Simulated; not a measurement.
# TiNb: energies, forces and stress near the listed structure

Aim: see how energy, forces, stress and gap of TiNb answer to moves of single atoms, further strains and shifts, distortions that keep the symmetry, other functionals. Nothing is relaxed unless a step says so.

Method: DFT PBE, scalar-relativistic, plane waves, PAW.

## 1. Starting point

It takes space group Cmmm (No. 65, orthorhombic). Conventional cell: a = 3.282 Å, b = 4.636 Å, c = 4.646 Å, α = 90.00°, β = 90.00°, γ = 90.00°. Ti (site symmetry mmm) is surrounded by 4 Ti at 2.84 Å and 4 Nb at 2.84 Å. Nb (site symmetry mmm) is surrounded by 4 Nb at 2.84 Å and 4 Ti at 2.84 Å.

Coordinates:

```
Ti Nb
1.0
     1.64100   -2.31805    0.00000
     1.64100    2.31805    0.00000
     0.00000    0.00000    4.64595
Ti Nb
1 1
Cartesian
  1.6410 0.0000 2.3230
  3.2820 0.0000 0.0000
```

The structure comes from the Materials Project (structure only).

## 2. A change within a subgroup

What differs from the listed cell: strain xx, yy, zz, yz, xz, xy = +4.7, +3.2, +3.7, +0.0, -1.0, +0.0 %; atoms moved by 0.06 Å root mean square, at most 0.06 Å.

The input, input.yaml:

```yaml
crystal:
  lattice:
    - [1.7181480483, -2.3912029644, -0.0164100443]
    - [1.7181480483, 2.3912029644, -0.0164100443]
    - [-0.0464594597, 0.0, 4.8185428628]
  atoms:
    - { symbol: Ti, position: [0.514610332, 0.514610332, 0.4922373348] }
    - { symbol: Nb, position: [-0.014610332, -0.014610332, 0.0077626652] }
basis:
  ecutwfc: 420
kpoints:
  mp_grid: { grid: [14, 14, 8] }
hamiltonian:
  xc: pbe
scf:
  occupations: { method: gaussian, width: 0.1 }
output:
  forces: true
  stress: true
  eigenvalues: true
```

## 3. A single atom displaced

The input, input.yaml:

```yaml
crystal:
  lattice:
    - [1.64100443, -2.31804545, 0.0]
    - [1.64100443, 2.31804545, 0.0]
    - [0.0, 0.0, 4.64594597]
  atoms:
    - { symbol: Ti, position: [0.4514677333, 0.5485322667, 0.5] }
    - { symbol: Nb, position: [0.0, 0.0, 0.0] }
basis:
  ecutwfc: 420
kpoints:
  mp_grid: { grid: [14, 14, 8] }
hamiltonian:
  xc: pbe
scf:
  occupations: { method: gaussian, width: 0.1 }
output:
  forces: true
  stress: true
  eigenvalues: true
```

## 4. A change within the space group

The input, input.yaml:

```yaml
crystal:
  lattice:
    - [1.6142232377, -2.5031645596, 0.0]
    - [1.6142232377, 2.5031645596, 0.0]
    - [0.0, 0.0, 4.6275015645]
  atoms:
    - { symbol: Ti, position: [0.5, 0.5, 0.5] }
    - { symbol: Nb, position: [0.0, 0.0, 0.0] }
basis:
  ecutwfc: 420
kpoints:
  mp_grid: { grid: [16, 16, 10] }
hamiltonian:
  xc: pbe
scf:
  occupations: { method: gaussian, width: 0.1 }
output:
  forces: true
  stress: true
  eigenvalues: true
  populations: true
```

## 5. A change within the space group

input.yaml: that of step 4 with these lines changed.

```diff
@@ -2,5 +2,5 @@
   lattice:
-    - [1.6142232377, -2.5031645596, 0.0]
-    - [1.6142232377, 2.5031645596, 0.0]
-    - [0.0, 0.0, 4.6275015645]
+    - [1.6801095656, -2.5250005478, 0.0]
+    - [1.6801095656, 2.5250005478, 0.0]
+    - [0.0, 0.0, 4.5285429153]
   atoms:
```

## 6. Another functional, on a distorted cell: PBEsol

input.yaml: that of step 5 with these lines changed.

```diff
@@ -2,5 +2,5 @@
   lattice:
-    - [1.6801095656, -2.5250005478, 0.0]
-    - [1.6801095656, 2.5250005478, 0.0]
-    - [0.0, 0.0, 4.5285429153]
+    - [1.5798277848, -2.4652181556, 0.0]
+    - [1.5798277848, 2.4652181556, 0.0]
+    - [0.0, 0.0, 4.572772321]
   atoms:
@@ -13,3 +13,3 @@
 hamiltonian:
-  xc: pbe
+  xc: pbesol
 scf:
```

Before running it: what results should come out? Wanted: for each run, case; energy; pressure; largest force.

As calculated:

```
step                                             case  energy (meV/atom)  pressure (GPa)  largest force (eV/Å)  gap on the mesh (eV)
   2                       a change within a subgroup               +0.0           -12.8                  0.29                  0.00
   3                          a single atom displaced             -100.2            -0.1                  0.13                  0.00
   4                  a change within the space group             -62.1*            -7.6                  0.00                  0.00
   5                  a change within the space group             -31.2*           -10.5                  0.00                  0.00
   6  another functional, on a distorted cell: PBEsol                n/a            -6.9                  0.00                  0.00
```

Energies are counted from step 2, with the smearing taken to zero; a star marks another k mesh, which can shift energies by itself, so starred rows don't rank against the others. Other atoms or functionals have another zero of energy (n/a). A gap of 0.00 means none on the mesh at this level.

Among the distorted cells of the listed formula and level the largest force, 0.29 eV/Å, comes in step 2, shared by 2 atoms. The pressure is -0.1 GPa in the smallest cell and -12.8 GPa in the largest; between them shape and moved atoms count too. The distorted cells of the listed formula and level show no gap on the mesh.

Wall-clock times with 2 atoms in the input: PBEsol single point, 19 s; PBE single point (4 runs), 14 to 24 s each. They ran on one thread (processor not recorded). This isn't a like-for-like benchmark. The program was a development build.
